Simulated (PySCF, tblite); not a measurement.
# C₅H₈Br₂OSi: geometry, infrared bands and NMR shifts

What infrared bands and NMR shifts should C₅H₈Br₂OSi (`C=C(C)/C(Br)=C/O[SiH2]Br`) show?

Programs: tblite 0.8.0 and PySCF 2.14.0, with density-fitted response routines of our own. Each step states its level of theory. These are calculated values for one molecule in the gas phase, unless marked as measured. Atoms are numbered from 0 throughout.

## 1. Starting geometry

17 atoms, charge 0, multiplicity 1; geometry from: force field or distance geometry start.

Bonds of the start (Å): C0–C1 1.31, C1–C2 1.49, C1–C3 1.47, C3–Br4 1.89, C3–C5 1.33, C5–O6 1.38, O6–Si7 1.72, Si7–Br8 2.25, C0–H9 1.10, C0–H10 1.08, C2–H11 1.09, C2–H12 1.12, C2–H13 1.12, C5–H14 1.09, Si7–H15 1.48, Si7–H16 1.49.

## 2. Optimising the geometry with GFN2-xTB

What the job is given:

```
{"job": {"kind": "relax", "xc": "GFN2-xTB", "basis": "xTB"}, "charge": 0, "multiplicity": 1}
C     -1.810100     1.163100    -1.447300
C     -1.383700     0.337600    -0.521600
C     -2.334500    -0.125900     0.532000
C      0.018200    -0.097300    -0.541500
Br     1.155000     0.547400    -1.910800
C      0.491200    -0.935800     0.379100
O      1.796500    -1.382700     0.417400
Si     3.206700    -0.474100     0.775400
Br     2.936000     1.740600     0.508100
H     -2.856300     1.513900    -1.460800
H     -1.124600     1.501500    -2.211200
H     -2.205500     0.486400     1.420600
H     -3.352100    -0.029500     0.073900
H     -2.177900    -1.208700     0.773400
H     -0.183100    -1.281300     1.161300
H      4.246900    -0.976500    -0.143200
H      3.570100    -0.766500     2.185300
```

Command:

```bash
$ OMP_NUM_THREADS=1 python probes_run.py task.json out
```

This one command runs all jobs of the session in turn.

Standard output:

```text
step      E/eV     max force
  0    -783.39529    1.691
  1    -783.55172    1.196
  2    -783.66185    1.069
  3    -783.71805    0.729
  4    -783.77320    0.424
  5    -783.79938    0.445
  6    -783.82527    0.530
  7    -783.84249    0.436
  8    -783.85646    0.317
  9    -783.86507    0.208
 10    -783.87199    0.186
 11    -783.87837    0.230
 12    -783.88542    0.221
 13    -783.89133    0.174
 14    -783.89530    0.164
 15    -783.89909    0.183
 16    -783.90419    0.224
 17    -783.90904    0.181
 18    -783.91246    0.149
 19    -783.91491    0.140
 20    -783.91772    0.130
 21    -783.92203    0.182
 22    -783.92758    0.207
 23    -783.93266    0.170
 24    -783.93675    0.166
 25    -783.94040    0.161
 26    -783.94346    0.148
 27    -783.94572    0.096
 28    -783.94715    0.070
 29    -783.94824    0.084
 30    -783.94931    0.087
 31    -783.95033    0.075
 32    -783.95116    0.064
 33    -783.95184    0.057
 34    -783.95249    0.074
 35    -783.95323    0.075
 36    -783.95408    0.061
 37    -783.95490    0.057
 38    -783.95554    0.063
 39    -783.95603    0.061
 40    -783.95645    0.051
 41    -783.95687    0.044
 42    -783.95732    0.065
 43    -783.95790    0.078
 44    -783.95865    0.087
 45    -783.95969    0.079
 46    -783.96111    0.087
 47    -783.96299    0.100
 48    -783.96487    0.115
 49    -783.96662    0.108
 50    -783.96843    0.125
 51    -783.97067    0.144
 52    -783.97347    0.154
 53    -783.97750    0.164
 54    -783.98158    0.206
 55    -783.98873    0.237
 56    -783.99617    0.181
 57    -784.00344    0.175
 58    -784.00773    0.153
 59    -784.01149    0.162
 60    -784.01334    0.076
 61    -784.01446    0.080
 62    -784.01519    0.070
 63    -784.01570    0.050
 64    -784.01592    0.026
 65    -784.01607    0.030
 66    -784.01619    0.036
 67    -784.01634    0.037
 68    -784.01650    0.031
 69    -784.01667    0.027
 70    -784.01682    0.026
 71    -784.01697    0.032
 72    -784.01715    0.034
 73    -784.01739    0.039
 74    -784.01769    0.053
 75    -784.01805    0.060
 76    -784.01842    0.053
 77    -784.01878    0.043
 78    -784.01917    0.044
 79    -784.01960    0.050
 80    -784.02008    0.053
 81    -784.02056    0.051
 82    -784.02105    0.064
 83    -784.02156    0.077
 84    -784.02203    0.061
 85    -784.02236    0.045
 86    -784.02258    0.042
 87    -784.02280    0.050
 88    -784.02310    0.075
 89    -784.02344    0.069
 90    -784.02368    0.040
 91    -784.02380    0.022
 92    -784.02386    0.021
 93    -784.02393    0.024
 94    -784.02401    0.017
 95    -784.02406    0.019
 96    -784.02409    0.018
 97    -784.02412    0.015
 98    -784.02415    0.013
 99    -784.02419    0.013
100    -784.02422    0.015
101    -784.02425    0.015
102    -784.02429    0.016
103    -784.02434    0.020
104    -784.02441    0.026
105    -784.02451    0.029
106    -784.02461    0.024
107    -784.02472    0.023
108    -784.02480    0.021
109    -784.02487    0.022
110    -784.02494    0.022
111    -784.02504    0.022
112    -784.02516    0.032
113    -784.02531    0.037
114    -784.02547    0.033
115    -784.02561    0.025
116    -784.02572    0.021
117    -784.02579    0.017
118    -784.02583    0.015
119    -784.02586    0.014
120    -784.02588    0.012
121    -784.02590    0.009
```

Hardware: 1 thread of Arm Neoverse V1, shared host.

The steps of the relaxation: (not every step is listed)

```csv
step,energy from step 0 (eV),largest force (eV/Å)
0,0.0000,1.6911
1,-0.1564,1.1955
2,-0.2666,1.0685
3,-0.3228,0.7293
4,-0.3779,0.4244
5,-0.4041,0.4450
6,-0.4300,0.5296
7,-0.4472,0.4360
8,-0.4612,0.3170
18,-0.5172,0.1490
28,-0.5519,0.0702
38,-0.5602,0.0631
48,-0.5696,0.1148
58,-0.6124,0.1525
68,-0.6212,0.0314
78,-0.6239,0.0440
88,-0.6278,0.0751
98,-0.6289,0.0132
108,-0.6295,0.0209
116,-0.6304,0.0212
117,-0.6305,0.0170
118,-0.6305,0.0147
119,-0.6306,0.0145
120,-0.6306,0.0122
121,-0.6306,0.0090
```

Distances of close pairs at the start and the end, largest changes first:

```csv
bond,before (Å),after (Å),change (Å)
O6–Si7,1.715,1.620,-0.096
C5–O6,1.380,1.335,-0.045
Si7–H16,1.485,1.447,-0.038
Si7–Br8,2.247,2.211,-0.036
C2–H12,1.120,1.086,-0.034
C2–H13,1.120,1.089,-0.031
Si7–H15,1.476,1.447,-0.029
C0–H9,1.104,1.076,-0.028
```

The end geometry stands in the next job.

## 3. Harmonic vibrations with GFN2-xTB

What the job is given:

```
{"job": {"kind": "ir", "xc": "GFN2-xTB", "basis": "xTB"}, "charge": 0, "multiplicity": 1}
C     -1.865712     0.985917    -1.676270
C     -1.415708     0.321767    -0.614070
C     -2.358358    -0.116548     0.471806
C     -0.006700    -0.014106    -0.431614
Br     1.217403     0.535717    -1.790830
C      0.474501    -0.687822     0.618916
O      1.737816    -1.033572     0.877688
Si     3.262126    -0.513269     0.707907
Br     3.370539     1.601527     1.344193
H     -2.910468     1.220080    -1.779342
H     -1.226855     1.323327    -2.473179
H     -2.083173     0.332569     1.424690
H     -3.369654     0.193827     0.225648
H     -2.348112    -1.199979     0.581023
H     -0.199380    -1.032185     1.394775
H      3.819318    -0.590900    -0.624967
H      3.895420    -1.314320     1.733716
```

Standard output:

```text
mode    cm-1     km/mol
  1      16.7      2.56
  2      26.2      1.32
  3      32.2      0.87
  4     122.8     11.09
  5     134.7      4.96
  6     191.3     10.60
  7     209.8      0.80
  8     227.4      1.50
  9     255.9     13.23
 10     323.8      2.23
 11     386.2      5.68
 12     410.7      3.07
 13     438.5     15.06
 14     522.2      1.40
 15     530.7     55.30
 16     547.0     10.83
 17     568.1      8.71
 18     619.3     63.92
 19     695.2      0.09
 20     739.8    303.15
 21     777.4    232.85
 22     786.4      6.51
 23     812.7    207.97
 24     892.1     23.36
 25     930.3      2.89
 26     977.9      4.89
 27    1034.0      6.82
 28    1038.6      1.41
 29    1200.0    353.93
 30    1278.0      6.62
 31    1304.0    119.15
 32    1394.9      9.84
 33    1419.1     16.85
 34    1483.2      8.81
 35    1490.8      3.24
 36    1631.9    148.68
 37    1673.8      3.02
 38    2391.2    267.80
 39    2413.8    153.23
 40    3011.9     20.18
 41    3019.8     11.93
 42    3037.4      8.36
 43    3057.9     12.97
 44    3121.7      4.19
 45    3146.5     44.41
```

The strongest bands and the atoms that carry them (share of the mass-weighted mode):

```csv
cm⁻¹,km/mol,atoms
740,303.1,"H16 47 %, H15 35 %"
777,232.8,"Si7 30 %, C5 22 %, O6 17 %, H14 11 %"
813,208.0,"H15 48 %, H16 43 %"
1200,353.9,"O6 37 %, C5 24 %, C3 16 %"
1304,119.2,"H14 63 %, O6 18 %"
1632,148.7,"C5 51 %, C3 44 %"
2391,267.8,"H15 58 %, H16 37 %"
2414,153.2,"H16 60 %, H15 39 %"
```

## 4. Shielding tensors: PBE0/pcSseg-1

Settings changed since step 3:

```diff
@@ -1,2 +1,2 @@
-{"job": {"kind": "ir", "xc": "GFN2-xTB", "basis": "xTB"}, "charge": 0, "multiplicity": 1}
+{"job": {"kind": "nmr", "xc": "PBE0", "basis": "pcSseg-1"}, "charge": 0, "multiplicity": 1}
 C     -1.865712     0.985917    -1.676270
```

With the program's defaults for keys left out, this is: GIAO PBE0/pcSseg-1 NMR shielding, non-relativistic, gas phase.

Standard output:

```text
coarse grid: 71936 points
cycle   1  E = -5706.6823269981  dE = -1.108e+00  |g| = 1.158e+00  |ddm| = 4.295e+00
cycle   2  E = -5706.6012780840  dE =  8.105e-02  |g| = 1.059e+00  |ddm| = 1.308e+00
cycle   3  E = -5706.7561293275  dE = -1.549e-01  |g| = 3.925e-01  |ddm| = 1.076e+00
cycle   4  E = -5706.7821910308  dE = -2.606e-02  |g| = 9.929e-02  |ddm| = 3.494e-01
cycle   5  E = -5706.7841184515  dE = -1.927e-03  |g| = 3.661e-02  |ddm| = 1.303e-01
cycle   6  E = -5706.7844416554  dE = -3.232e-04  |g| = 7.453e-03  |ddm| = 3.750e-02
cycle   7  E = -5706.7844527970  dE = -1.114e-05  |g| = 2.253e-03  |ddm| = 8.149e-03
cycle   8  E = -5706.7844537655  dE = -9.684e-07  |g| = 9.540e-04  |ddm| = 2.961e-03
final grid: 148304 points
cycle   9  E = -5706.7844505893  dE =  5.769e-07  |g| = 1.795e-03  |ddm| = 3.242e-03
cycle  10  E = -5706.7844482594  dE =  2.330e-06  |g| = 3.446e-03  |ddm| = 5.165e-03
cycle  11  E = -5706.7844514482  dE = -3.189e-06  |g| = 1.336e-04  |ddm| = 3.411e-03
cycle  12  E = -5706.7844514514  dE = -3.236e-09  |g| = 2.213e-05  |ddm| = 1.223e-04
cycle  13  E = -5706.7844514515  dE = -1.082e-10  |g| = 7.637e-06  |ddm| = 2.656e-05
converged SCF energy = -5706.7844514515

GIAO shielding tensors (ppm)
atom      isotropic    diamagn.    paramagn.     s11        s22        s33       span
  0 C       62.302     251.765    -189.463    -30.593     69.478    148.022    178.615
  1 C       43.630     258.889    -215.258    -65.992     41.182    155.701    221.693
  2 C      163.963     246.950     -82.988    150.609    155.382    185.897     35.288
  3 C       55.879     256.751    -200.872     -8.890     84.445     92.083    100.973
  4 Br    2206.237    3125.337    -919.101   1670.446   2216.333   2731.931   1061.485
  5 C       41.203     252.176    -210.973    -49.239     66.075    106.773    156.012
  6 O      203.303     397.100    -193.796    136.468    148.544    324.897    188.429
  7 Si     368.489     877.558    -509.069    352.632    357.195    395.639     43.007
  8 Br    2580.914    3126.773    -545.859   2249.452   2624.992   2868.299    618.847
  9 H       26.313      29.528      -3.216     24.318     24.642     29.978      5.661
 10 H       25.712      32.650      -6.938     21.477     23.156     32.503     11.026
 11 H       29.699      29.987      -0.288     25.101     29.186     34.810      9.709
 12 H       29.572      28.399       1.173     24.755     28.352     35.610     10.856
 13 H       29.718      29.328       0.391     25.302     28.614     35.239      9.937
 14 H       24.655      32.871      -8.217     19.268     25.737     28.959      9.692
 15 H       25.204      28.236      -3.032     20.974     24.687     29.950      8.976
 16 H       26.080      26.596      -0.516     21.204     24.054     32.982     11.777
```

Run time: 83 s. Hardware: 1 thread of Arm Neoverse V1, shared host; peak memory 1.2 GiB.

The references, computed at this level on geometries of the same kind, shield at (ppm): ¹H TMS 31.72, ¹³C TMS 186.9, ²⁹Si TMS 349.2, ¹⁷O H2O 336.1, ⁷⁹Br HBr 2622. Their shielding less the atom's gives the shift. The references are single molecules in the gas phase, so shifts against H2O, NH3, PH3, H3PO4 or CFCl3 are not on the usual liquid scales and can be off by tens of ppm. Atoms listed in one row are averaged.

```csv
atoms,environment,σ (ppm),δ (ppm),δ scaled to CDCl3
C5,alkene carbon bearing oxygen,41.2,145.7,140.3
C1,fully substituted alkene carbon,43.6,143.3,137.9
C3,β carbon of an enol-ether or enamine type C=C,55.9,131.0,111.1
C0,terminal =CH2 carbon,62.3,124.6,119.7
C2,allylic methyl carbon,164.0,23.0,20.5
H14,hydrogen on an alkene carbon bearing oxygen,24.65,7.06,6.76
"H15, H16","hydrogen on a silicon bonded to Br, O",25.64,6.08,–
H10,hydrogen on a terminal =CH2 carbon,25.71,6.00,5.77
H9,hydrogen on a terminal =CH2 carbon,26.31,5.40,5.20
"H11, H12, H13",hydrogen on an allylic methyl carbon,29.66,2.05,2.04
Br4,bromine bonded to C,2206,416,–
Br8,bromine bonded to Si,2581,41,–
O6,"oxygen bonded to C, Si",203.3,132.8,–
Si7,"silicon bonded to Br, O, 2 H",368.5,-19.3,–
```

The scaled column applies a straight-line fit of computed shieldings to shifts measured in CDCl3, with any fitted terms for Cl, Br or S neighbours (root-mean-square error 0.16 ppm for H, 1.9 ppm for C).

The run also stored atomic charges by several schemes (e):

```csv
atoms,Mulliken,IAO,Hirshfeld,ESP fit
C0,-0.03,-0.33,-0.11,-0.58
C1,-0.36,0.02,0.00,0.39
C2,-0.15,-0.42,-0.11,-0.51
C3,-0.21,-0.12,-0.03,-0.35
Br4,-0.13,0.01,0.04,0.01
C5,0.38,0.06,0.03,0.20
O6,-0.60,-0.57,-0.19,-0.24
Si7,0.90,0.95,0.37,0.26
Br8,-0.38,-0.27,-0.12,-0.15
```

Mayer bond orders: C0–C1 1.95, C1–C2 1.07, C1–C3 1.00, C3–Br4 1.09, C3–C5 1.73, C5–O6 0.92, O6–Si7 0.92, Si7–Br8 0.94.

## 5. Summary of results

| quantity | value |
| --- | --- |
| strongest single infrared mode (GFN2-xTB) | 1200 cm⁻¹, 354 km/mol |
| zero-point energy (GFN2-xTB) | 71.9 kcal/mol |
| ¹³C shifts against TMS (PBE0/pcSseg-1) | 145.7, 143.3, 131.0, 124.6, 23.0 ppm |
| ¹H shifts against TMS (PBE0/pcSseg-1, means over atoms taken as alike) | 7.06, 6.08, 6.00, 5.40, 2.05 ppm |
| ⁷⁹Br shifts against HBr (PBE0/pcSseg-1) | 416, 41 ppm |
| ¹⁷O shifts against H2O (PBE0/pcSseg-1) | 132.8 ppm |
| ²⁹Si shifts against TMS (PBE0/pcSseg-1) | -19.3 ppm |

**Reading.** Relaxing lowered the energy by 0.631 eV in 121 steps; the close pair that moved most is O6–Si7, from 1.715 to 1.620 Å. No mode is imaginary among the 45: a minimum at this level. The strongest single mode, at 1200 cm⁻¹, is carried by O6, C5, C3. Unscaled tight-binding wavenumbers are off by several per cent, some by more. Its intensities can rank the bands wrongly. C3 stands next to heavy halogen, whose spin-orbit shielding this run leaves out, so the computed shift lies too far downfield, most of all for carbon beside Br or I. The most deshielded hydrogen is H14 (hydrogen on an alkene carbon bearing oxygen), at 7.06 ppm: olefinic region. At PBE0/pcSseg-1: The largest span, 1061 ppm, is at Br4, where the paramagnetic term is -919 ppm. Spin-orbit coupling is left out, which matters for shieldings and couplings at and beside the heavy atoms.
